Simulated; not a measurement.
# An S vacancy in rocksalt MgS, 63 atoms, charge +2, part 2 of 2

unnamed code, PAW. The steps go on from the part before.

### 5 Single point with HSE06

Input file in.yaml:

```yaml
crystal:
  lattice:
    - [10.363961, 0.000000, 0.000000]
    - [0.000000, 10.363961, 0.000000]
    - [0.000000, 0.000000, 10.363961]
  atoms:
    - { symbol: S, position: [0.250791, 0.991224, 0.001490] }
    - { symbol: S, position: [0.248197, 0.996443, 0.499503] }
    - { symbol: S, position: [0.247863, 0.497940, 0.995837] }
    - { symbol: S, position: [0.751782, 0.001756, 0.000292] }
    - { symbol: S, position: [0.754973, 0.004883, 0.499136] }
    - { symbol: S, position: [0.741294, 0.500851, 0.001554] }
    - { symbol: S, position: [0.746469, 0.498145, 0.499443] }
    - { symbol: S, position: [0.002274, 0.252324, 0.994317] }
    - { symbol: S, position: [0.126475, 0.376031, 0.526928] }
    - { symbol: S, position: [0.999513, 0.759021, 0.001369] }
    - { symbol: S, position: [0.002387, 0.753453, 0.498572] }
    - { symbol: S, position: [0.509164, 0.249503, 0.001368] }
    - { symbol: S, position: [0.503570, 0.252233, 0.498649] }
    - { symbol: S, position: [0.498676, 0.748638, 0.000057] }
    - { symbol: S, position: [0.495455, 0.745433, 0.499258] }
    - { symbol: S, position: [0.002495, 0.010448, 0.257297] }
    - { symbol: S, position: [0.002640, 0.010360, 0.741629] }
    - { symbol: S, position: [0.996378, 0.503430, 0.244406] }
    - { symbol: S, position: [0.988881, 0.512208, 0.761736] }
    - { symbol: S, position: [0.500708, 0.999458, 0.252384] }
    - { symbol: S, position: [0.502295, 0.998369, 0.747512] }
    - { symbol: S, position: [0.490082, 0.497824, 0.257235] }
    - { symbol: S, position: [0.490040, 0.497796, 0.741816] }
    - { symbol: S, position: [0.253542, 0.246108, 0.243996] }
    - { symbol: S, position: [0.262260, 0.238840, 0.761780] }
    - { symbol: S, position: [0.247976, 0.740047, 0.257239] }
    - { symbol: S, position: [0.247827, 0.739932, 0.741775] }
    - { symbol: S, position: [0.760500, 0.252445, 0.257362] }
    - { symbol: S, position: [0.760375, 0.252601, 0.741646] }
    - { symbol: S, position: [0.749492, 0.750602, 0.252424] }
    - { symbol: S, position: [0.748483, 0.752212, 0.747553] }
    - { symbol: Mg, position: [0.001122, 0.005671, 0.997669] }
    - { symbol: Mg, position: [0.999836, 0.988162, 0.499804] }
    - { symbol: Mg, position: [0.993362, 0.506927, 0.999962] }
    - { symbol: Mg, position: [0.972240, 0.527570, 0.490147] }
    - { symbol: Mg, position: [0.501364, 0.998951, 0.999283] }
    - { symbol: Mg, position: [0.504596, 0.995838, 0.500460] }
    - { symbol: Mg, position: [0.494591, 0.499325, 0.998105] }
    - { symbol: Mg, position: [0.511633, 0.500639, 0.500129] }
    - { symbol: Mg, position: [0.256956, 0.243682, 0.999766] }
    - { symbol: Mg, position: [0.277827, 0.222052, 0.489013] }
    - { symbol: Mg, position: [0.249299, 0.744595, 0.998078] }
    - { symbol: Mg, position: [0.250637, 0.761591, 0.500117] }
    - { symbol: Mg, position: [0.755699, 0.251069, 0.997798] }
    - { symbol: Mg, position: [0.738294, 0.249715, 0.499865] }
    - { symbol: Mg, position: [0.748925, 0.751445, 0.999430] }
    - { symbol: Mg, position: [0.745825, 0.754544, 0.500543] }
    - { symbol: Mg, position: [0.251404, 0.993828, 0.246195] }
    - { symbol: Mg, position: [0.252103, 0.994874, 0.753717] }
    - { symbol: Mg, position: [0.242566, 0.492333, 0.235229] }
    - { symbol: Mg, position: [0.235231, 0.484954, 0.748627] }
    - { symbol: Mg, position: [0.751191, 0.001032, 0.248112] }
    - { symbol: Mg, position: [0.751830, 0.001759, 0.751455] }
    - { symbol: Mg, position: [0.744301, 0.501313, 0.246296] }
    - { symbol: Mg, position: [0.744948, 0.501964, 0.753737] }
    - { symbol: Mg, position: [0.007355, 0.257307, 0.234006] }
    - { symbol: Mg, position: [0.016089, 0.265881, 0.747669] }
    - { symbol: Mg, position: [0.998872, 0.755763, 0.246017] }
    - { symbol: Mg, position: [0.998482, 0.755721, 0.753461] }
    - { symbol: Mg, position: [0.506085, 0.248737, 0.246078] }
    - { symbol: Mg, position: [0.505710, 0.248434, 0.753476] }
    - { symbol: Mg, position: [0.499260, 0.749217, 0.248014] }
    - { symbol: Mg, position: [0.498659, 0.748570, 0.751320] }
  symmetry: { detect: false }
kpoints:
  mp_grid: { grid: [1, 1, 1], shift: [0.25, 0.25, 0.25] }
hamiltonian:
  xc: hse06
total_charge: 2
scf:
  occupations: { method: fermi_dirac, width: 0.01 }
output:
  forces: true
  eigenvalues: true
  populations: true
  charged_corrections: { epsilon: 10 }
  eigenstates: { kpoints: [[0.25, 0.25, 0.25]], e_range: [-6.0, 6.0], localisation: true }
```

The run is started by

```
> dft run in.yaml --threads 8 --pin off --max-ram 118750MiB --runs-dir r --events-out ev --progress --plain --backend cuda --devices 0, --max-vram 170GiB
```

Log:

```text
Pseudopotentials: kind: paw
Functional definition: HSE06
  parameter a = 0.25
  parameter omega = 0.11/bohr
  exchange = pbe_x - a*pbe_x_sr(omega) + a*exact_x_sr(omega)
  correlation = pbe_c
Crystal: 63 atoms, lattice volume = 1113.211 Å³
Basis set: ecut = 420 eV, 21823 PW (Γ), exchange–correlation on 144×144×144 points (8 copies of the dense FFT grid, shifted against one another)
Bands: 315, of which v1, the nominal top of the filled ones, is band 252 counted from 1 (251 counted from 0)
Symmetry: 1 space group operations
k-points: 1
Non-local potential: S, projectors of the file, l = 0: 2, l = 1: 2, l = 2: 2
Non-local potential: Mg, projectors of the file, l = 0: 3, l = 1: 2, l = 2: 1
PAW form: soft (Blöchl's): semilocal exchange-correlation on the pseudo side does not see the compensation charge
PAW frozen core: S, regenerated for the run's functional, and the local potential with it (the file was generated under x = pbe(κ = 0.804, μ = 0.2195149727645171), c = pbe(β = 0.06672455060314922))
PAW frozen core: Mg, regenerated for the run's functional, and the local potential with it (the file was generated under x = pbe(κ = 0.804, μ = 0.2195149727645171), c = pbe(β = 0.06672455060314922))
PAW one-centre angular grid: S, 110 points (default); XC on 64 Gauss nodes
PAW one-centre angular grid: Mg, 110 points (default); XC on 96 Gauss nodes
Initial density: superposition of atomic densities (neutral atoms scaled as one to the charged cell's electrons: chi_scale 0, normalization atom), corrected by the library's trained network
Initial wavefunctions: pseudopotential atomic-orbital guess
Functional: x = pbe(κ = 0.804, μ = 0.2195149727645171), c = pbe(β = 0.06672455060314922), warm-up for x = pbe(κ = 0.804, μ = 0.2195149727645171) + 0.25 (exact − pbe) at short range (hse, ω = 0.20786987370883472 Å⁻¹), c = pbe(β = 0.06672455060314922); HSE06 as pw.x's `hse` composes it (authors' and Libxc's form: `xc: wpbeh`)
SCF iter   1: F=—  HF=-89628.373244 eV  |F-HF|=—  |Δ(HF+E_count)|=         —  Δρ=8.71e-3  dr2=9.72e-1  ethr=1.77e-3  ⟨swp⟩=16.0  Hψ=1661  notcnv=0
preconditioner: auto → none  [insulator: Δε(μ)=2.571 eV  Ē_g=10.103 eV  σ=0.010 eV  W_gap=1.00  n_scr=250 (ndim 8)  ℏωp=17.5 eV  f_vac=0.000  D(μ)=0.00/eV (n_scr^D=0)]
SCF iter   2: F=—  HF=-89628.013304 eV  |F-HF|=—  |Δ(HF+E_count)|=   3.60e-1  Δρ=3.12e-3  dr2=1.32e-1  ethr=1.93e-4  ⟨swp⟩=12.0  Hψ=869  notcnv=0  defer=5
SCF iter   3: F=—  HF=-89627.985897 eV  |F-HF|=—  |Δ(HF+E_count)|=   2.74e-2  Δρ=1.01e-3  dr2=3.21e-2  ethr=2.62e-5  ⟨swp⟩=10.0  Hψ=919  notcnv=0  defer=6
iter 4 solved again at ethr=2.23e-7 eV; its pass at ethr=6.37e-6 eV (dr2=1.12e-3 eV) is discarded
SCF iter   4: F=—  HF=-89627.982088 eV  |F-HF|=—  |Δ(HF+E_count)|=   3.81e-3  Δρ=2.93e-4  dr2=1.49e-3  ethr=2.23e-7  ⟨swp⟩=6.0  Hψ=1807  notcnv=0  defer=6
eigensolver tolerance schedule calibrated: the retry pair's looser diagonalisation under-reported the residual by θ = 0.25 (0.17/decade); ethr = c·dr2/N_el runs at the constant in force after the calibration composes with the one it found (an armed cap, an earlier calibration), c = 3.5e-2
SCF iter   5: F=-89627.982435 eV  HF=-89627.982608 eV  |F-HF|=1.73e-4  |Δ(HF+E_count)|=   5.20e-4  Δρ=9.02e-5  dr2=2.96e-4  ethr=1.02e-7  ⟨swp⟩=6.0  Hψ=834  notcnv=0  defer=5
SCF 1 stopped early in 5 iterations: F = -89627.982435 eV  dr2 = 2.96e-4
Initial density: handed on by an earlier stage of this run
Initial wavefunctions: those handed on with the density
Functional: x = pbe(κ = 0.804, μ = 0.2195149727645171) + 0.25 (exact − pbe) at short range (hse, ω = 0.20786987370883472 Å⁻¹), c = pbe(β = 0.06672455060314922); HSE06 as pw.x's `hse` composes it (authors' and Libxc's form: `xc: wpbeh`)
Exchange kernel: α = 0.2500, screened, ω = 0.2079 Å⁻¹, Wigner–Seitz truncation, v(0) = 922.6517 eV·Å³, q-mesh 1×1×1, nearest image of the exchange supercell L = 10.36 Å, pair-density grid 45×45×45, without the augmentation charges, whose exchange is taken in its separable form (sized by the pseudopotential files, 72×72×72 at the most)
Frozen-core exchange: fock
SCF iter   1: F=—  HF=-89660.056486 eV  |F-HF|=—  |Δ(HF+E_count)|=         —  Δρ=4.05e-3  dr2=9.55e-2  ethr=5.88e-7  ⟨swp⟩=13.0  Hψ=1671  notcnv=0
preconditioner: auto → none  [insulator: Δε(μ)=3.506 eV  Ē_g=11.657 eV  σ=0.010 eV  W_gap=1.00  n_scr=250 (ndim 8)  ℏωp=17.5 eV  f_vac=0.006  D(μ)=0.00/eV (n_scr^D=0)]
SCF iter   2: F=—  HF=-89660.003440 eV  |F-HF|=—  |Δ(HF+E_count)|=   5.30e-2  Δρ=1.44e-3  dr2=2.54e-2  ethr=5.88e-7  ⟨swp⟩=5.0  Hψ=1078  notcnv=0
SCF iter   3: F=—  HF=-89659.998731 eV  |F-HF|=—  |Δ(HF+E_count)|=   4.71e-3  Δρ=4.70e-4  dr2=2.12e-2  ethr=5.88e-7  ⟨swp⟩=5.0  Hψ=1090  notcnv=0
SCF iter   4: F=—  HF=-89660.076004 eV  |F-HF|=—  |Δ(HF+E_count)|=   7.73e-2  Δρ=4.50e-4  dr2=2.41e-3  ethr=5.88e-7  ⟨swp⟩=6.0  Hψ=1231  notcnv=0
SCF iter   5: F=—  HF=-89660.075307 eV  |F-HF|=—  |Δ(HF+E_count)|=   6.96e-4  Δρ=6.81e-5  dr2=2.12e-4  ethr=1.51e-7  ⟨swp⟩=4.0  Hψ=815  notcnv=0
SCF iter   6: F=—  HF=-89660.076726 eV  |F-HF|=—  |Δ(HF+E_count)|=   1.42e-3  Δρ=9.02e-5  dr2=3.50e-4  ethr=3.24e-9  ⟨swp⟩=6.0  Hψ=1205  notcnv=0
SCF iter   7: F=-89660.076641 eV  HF=-89660.076645 eV  |F-HF|=4.54e-6  |Δ(HF+E_count)|=   8.04e-5  Δρ=1.53e-5  dr2=9.74e-6  ethr=3.24e-9  ⟨swp⟩=4.0  Hψ=806  notcnv=0
SCF 2 stopped early in 7 iterations: F = -89660.076641 eV  dr2 = 9.74e-6
  Residual-converged pass: ⟨swp⟩=4.0  Hψ=824  notcnv=0  max |occ|·‖R‖ = 6.4e-6 eV (tolerance 6.7e-6 eV)  dr2=9.83e-6  dr2_onsite=1.35e-7  max |Δocc| = 0.0e0
[... from here the SCF cycle lines were not kept, up to the last twenty ...]
hybrid outer 1: dexx = +8.311e-2 eV, tail = 8.45e-4 eV
SCF iter   1: F=—  HF=-89660.074535 eV  |F-HF|=—  |Δ(HF+E_count)|=         —  Δρ=3.46e-5  dr2=8.61e-6  ethr=8.39e-7  ⟨swp⟩=8.0  Hψ=689  notcnv=0
preconditioner: auto → none  [insulator: Δε(μ)=3.492 eV  Ē_g=11.667 eV  σ=0.010 eV  W_gap=1.00  n_scr=250 (ndim 8)  ℏωp=17.5 eV  f_vac=0.008  D(μ)=0.00/eV (n_scr^D=0)]
SCF iter   2: F=—  HF=-89660.074538 eV  |F-HF|=—  |Δ(HF+E_count)|=   2.48e-6  Δρ=9.77e-6  dr2=2.14e-6  ethr=5.55e-10  ⟨swp⟩=6.0  Hψ=1155  notcnv=0
SCF iter   3: F=—  HF=-89660.074538 eV  |F-HF|=—  |Δ(HF+E_count)|=   4.31e-7  Δρ=3.82e-6  dr2=9.12e-8  ethr=1.30e-10  ⟨swp⟩=4.0  Hψ=717  notcnv=0
SCF iter   4: F=—  HF=-89660.074538 eV  |F-HF|=—  |Δ(HF+E_count)|=   3.48e-7  Δρ=2.09e-6  dr2=4.65e-8  ethr=5.36e-12  ⟨swp⟩=7.0  Hψ=965  notcnv=0  defer=5
SCF iter   5: F=-89660.074538 eV  HF=-89660.074538 eV  |F-HF|=3.09e-9  |Δ(HF+E_count)|=   3.06e-9  Δρ=3.42e-7  dr2=4.22e-9  ethr=5.26e-12 (applied; sched 3.17e-12)  ⟨swp⟩=7.0  Hψ=668  notcnv=0
SCF 3 converged in 5 iterations: F = -89660.074538 eV  dr2 = 4.22e-9
  Residual-converged pass: ⟨swp⟩=3.0  Hψ=607  notcnv=0  max |occ|·‖R‖ = 2.5e-6 eV (tolerance 2.5e-6 eV)  dr2=4.80e-9  dr2_onsite=1.69e-10  max |Δocc| = 0.0e0
hybrid outer 2: dexx = +2.639e-6 eV, tail = 2.90e-7 eV, Δε = 2.16e-3 eV (about 9.48e-5 eV left of the loop's levels), ΔF = 4.49e-3 eV/Å (tail 9.41e-4)
NSCF: frozen V_eff on 1 k-points
hybrid SCF converged: 2 outer / 12 inner (+5 warm-up), last move |dexx| = 2.64e-6 eV, tail = 2.90e-7 eV
Stability not checked: this state was not tested for a lower state beside it, because the functional holds exact exchange (a hybrid, or Hartree-Fock), whose exchange loop this test does not read (fock_operator; see scf.lower_state_search)
Free energy (F): -89660.074537 eV
Harris-Foulkes:  -89660.074537 eV  (|F-HF|=3.09e-9)
Internal energy: -89660.074537 eV  (E = F + TS)
E sigma→0 (E₀):  -89660.074537 eV
Fermi energy:    7.728639 eV
--- Per-component energies (eV) ---
  E_band       = -11973.089663
  E_kinetic    = 5806.131815
  E_local      = -53878.813363  (includes V_loc(G=0)·N_el)
  E_nonlocal   = 3896.014176
  E_hartree    = 19287.650617
  E_xc         = -3208.877330
  E_vxc        = -3189.589347  (∫ρ·V_xc dr)
  E_exx        = -2001.688193  (= α·E_x^exact, valence–valence)
  E_paw        = -26759.646772  (= ΣΔE_a)
  E_vpaw       = 821.235930  (= ΣTr[D̂ρ^β])
  E_aug_tail   = -0.000040  (compensation charges beyond the density's cutoff)
  E_ewald      = -32796.835449
  E_core_change = -4.009998  (= ΣΔE_core)
  E_smearing   = -0.000000  (= −TS)
  E_closure    = -0.000001  (closes the sum)
  E_deformation_potential = 26.908739  (in the stress; not in F)
  Σ components = -89660.074537   (vs F -89660.074537, Δ=1.46e-11)
--- Forces (eV/Å), atoms counted from 1 ---
  atom   1  S      0.00272694     0.00513295     0.00562782
  atom   2  S     -0.00266686     0.03079676    -0.01386559
  atom   3  S      0.02179013     0.01939018     0.02105617
  atom   4  S      0.00519566     0.00450837     0.00040425
  atom   5  S      0.01562150     0.01507155    -0.00291045
  atom   6  S      0.00332586    -0.00172318     0.00706591
  atom   7  S      0.03583665    -0.00360113    -0.01049446
  atom   8  S     -0.01869903    -0.01980315     0.03641071
  atom   9  S     -0.00731314     0.01642883    -0.04321035
  atom  10  S     -0.00202552     0.00022198     0.01109429
  atom  11  S     -0.00181395    -0.03643607    -0.00172967
  atom  12  S     -0.00337493    -0.00074982     0.01087758
  atom  13  S     -0.03411903     0.00431887    -0.00366019
  atom  14  S     -0.00569461    -0.00410717     0.00029088
  atom  15  S     -0.01510159    -0.01634260    -0.00102157
  atom  16  S      0.00357233     0.00809238     0.03289507
  atom  17  S      0.00035353    -0.00721262    -0.03670935
  atom  18  S      0.01529389    -0.01610568     0.00313554
  atom  19  S     -0.01127024    -0.00505160     0.05556685
  atom  20  S      0.00332776    -0.00135535     0.00717349
  atom  21  S      0.00457017    -0.00832620    -0.00695623
  atom  22  S     -0.01195646    -0.00296630     0.03554611
  atom  23  S      0.00581506    -0.00038704    -0.03389994
  atom  24  S     -0.01480732     0.01828068     0.00880018
  atom  25  S      0.00085506    -0.01765985     0.06401527
  atom  26  S     -0.00503697    -0.01627532     0.03270446
  atom  27  S      0.00056559     0.00526643    -0.03282176
  atom  28  S      0.01194047     0.00121617     0.03105849
  atom  29  S     -0.00379544    -0.00090393    -0.03659528
  atom  30  S      0.00120149     0.00390303     0.00750512
  atom  31  S     -0.01022908     0.00483970    -0.00784267
  atom  32  Mg    -0.00346397    -0.00211556    -0.00183321
  atom  33  Mg    -0.00382798    -0.07782568     0.00846856
  atom  34  Mg    -0.00003122     0.00062583    -0.02524711
  atom  35  Mg     0.01719163    -0.00489903    -0.00934499
  atom  36  Mg     0.00510424    -0.00306430     0.00203229
  atom  37  Mg     0.00812925    -0.01140008     0.00377715
  atom  38  Mg     0.00134170     0.00025307    -0.00402994
  atom  39  Mg     0.08203817    -0.00287079     0.00552299
  atom  40  Mg     0.00175856    -0.01229413    -0.02362362
  atom  41  Mg    -0.00468477     0.01355271    -0.00493881
  atom  42  Mg     0.00224885     0.00062833    -0.00606345
  atom  43  Mg     0.00017541     0.08190113     0.00691679
  atom  44  Mg    -0.00217806    -0.00223257    -0.00629614
  atom  45  Mg    -0.07989967    -0.00179513     0.00844396
  atom  46  Mg    -0.00212322     0.00278698    -0.00158330
  atom  47  Mg    -0.00739996     0.00652395     0.00021977
  atom  48  Mg    -0.00174822     0.01240665    -0.01506852
  atom  49  Mg    -0.00118634     0.03050725     0.01081613
  atom  50  Mg    -0.00225417     0.00264664    -0.07288830
  atom  51  Mg    -0.02252363    -0.01658247     0.03416211
  atom  52  Mg    -0.00091580     0.00000719    -0.00225155
  atom  53  Mg     0.00311014     0.00422027    -0.00063376
  atom  54  Mg     0.00366609     0.00077736    -0.01412719
  atom  55  Mg     0.02787628     0.00069394     0.01146078
  atom  56  Mg     0.00562359     0.00392184    -0.07374707
  atom  57  Mg     0.02106364     0.02373920     0.04294118
  atom  58  Mg    -0.00024647    -0.00575391    -0.01282015
  atom  59  Mg     0.00693465    -0.02718274     0.01069766
  atom  60  Mg    -0.00966861     0.00327167    -0.01906143
  atom  61  Mg    -0.02616330     0.00464212     0.01063788
  atom  62  Mg    -0.00049958    -0.00392286    -0.00320794
  atom  63  Mg    -0.00149814     0.00037338     0.00103979
  max |Σ_I F_I| component: 1.19e-4 eV/Å
--- Charged-cell corrections in eV (Makov–Payne, q = +2.000 e, ε = 10.000) ---
  F (periodic)     = -89660.074537  (uncorrected; the corrections below are reported, never added to it)
  E_corr1          = +0.788426  (monopole, q²α_M/2εL)
  F Makov-Payne    = -89659.286111  (F + E_corr1; no measured alignment; for a localised charge, not one spread in a band: unchecked)
--- Band table (eV) ---
  k-point 0: bands = [... 240 lower levels ..., "4.9876", "5.0382", "5.0645", "5.1134", "5.1193", "5.1970", "5.2022", "5.3431", "5.4185", "5.4724", "5.5979", "5.9828", "9.4745", "9.8711", "10.2749", "10.3014", "10.3940", "10.7038", "11.0402", "11.3091", "11.3316", "11.3548", "11.4306", "11.4675", ... 51 higher levels ...]
--- Löwdin populations: 63 sites ---
  site symbol       q [e]
     0      S      7.3115
     1      S      7.3220
     2      S      7.3226
     3      S      7.3136
     4      S      7.3098
     5      S      7.3116
     6      S      7.3220
     7      S      7.3221
     8      S      7.3004
     9      S      7.3116
    10      S      7.3219
    11      S      7.3116
    12      S      7.3219
    13      S      7.3135
    14      S      7.3097
    15      S      7.3065
    16      S      7.3001
    17      S      7.3122
    18      S      7.3156
    19      S      7.3141
    20      S      7.3138
    21      S      7.3035
    22      S      7.3035
    23      S      7.3123
    24      S      7.3154
    25      S      7.3036
    26      S      7.3035
    27      S      7.3066
    28      S      7.3000
    29      S      7.3141
    30      S      7.3138
    31     Mg      8.5272
    32     Mg      8.5352
    33     Mg      8.5284
    34     Mg      8.5347
    35     Mg      8.5262
    36     Mg      8.5293
    37     Mg      8.5270
    38     Mg      8.5351
    39     Mg      8.5285
    40     Mg      8.5348
    41     Mg      8.5270
    42     Mg      8.5351
    43     Mg      8.5272
    44     Mg      8.5352
    45     Mg      8.5262
    46     Mg      8.5293
    47     Mg      8.5273
    48     Mg      8.5281
    49     Mg      8.5287
    50     Mg      8.5305
    51     Mg      8.5278
    52     Mg      8.5279
    53     Mg      8.5273
    54     Mg      8.5281
    55     Mg      8.5297
    56     Mg      8.5291
    57     Mg      8.5280
    58     Mg      8.5272
    59     Mg      8.5280
    60     Mg      8.5272
    61     Mg      8.5275
    62     Mg      8.5284
  spilling = 0.008727 (of n_electrons = 504.000000)
```

It took 13 s on 1 × NVIDIA GB200 with 8 threads of Arm Neoverse-V2, shared host; peak host memory 3.3 GiB.

At the single k point (¼, ¼, ¼) the filled levels end at 5.983 eV and the empty ones begin at 9.474 eV, a spacing of 3.49 eV.

Frontier states and how far they spread:

| level (eV) | spin | filling | atoms sharing it | main element | its share | largest atom |
| --- | --- | --- | --- | --- | --- | --- |
| -0.56 | both | 2.00 | 28.2 | S | 0.87 | – |
| -0.51 | both | 2.00 | 30.9 | S | 0.87 | – |
| -0.38 | both | 2.00 | 25.7 | S | 0.87 | – |
| 0.00 | both | 2.00 | 5.2 | S | 0.87 | S9 (0.39) |
| 3.49 | both | 0.00 | 22.0 | Mg | 0.63 | – |
| 3.89 | both | 0.00 | 25.0 | Mg | 0.63 | – |

### 6 What came out

The summary covers parts 1 to 2.

```
                   level        time  top filled to lowest empty (eV)
      PBEsol, relaxation   3 s (GPU)                             2.20
                   HSE06  13 s (GPU)                             3.17
HSE06, at the band's top  13 s (GPU)                             3.49
```

```
                   quantity                             value
                 relaxation  4 recorded steps, 1.50 eV gained
              largest shift                     0.22 Å (Mg35)
barrier forwards, backwards                     1.81, 1.81 eV
                       jump                       S by 3.49 Å
            band iterations                                10
    top less start by HSE06                           1.89 eV
```

**In words.** The PBEsol barrier is 1.81 eV forwards and 1.81 eV back, about 70 times kT at 300 K, without charge corrections. The cell's size and k points aren't converged for it. The top is a first-order saddle. On the same two geometries HSE06 gives 1.89 eV. At the same k points, PBEsol gives a spacing 0.97 eV smaller than the 3.17 eV of HSE06. In a defect cell this spacing can involve defect levels, so it need not be the gap.
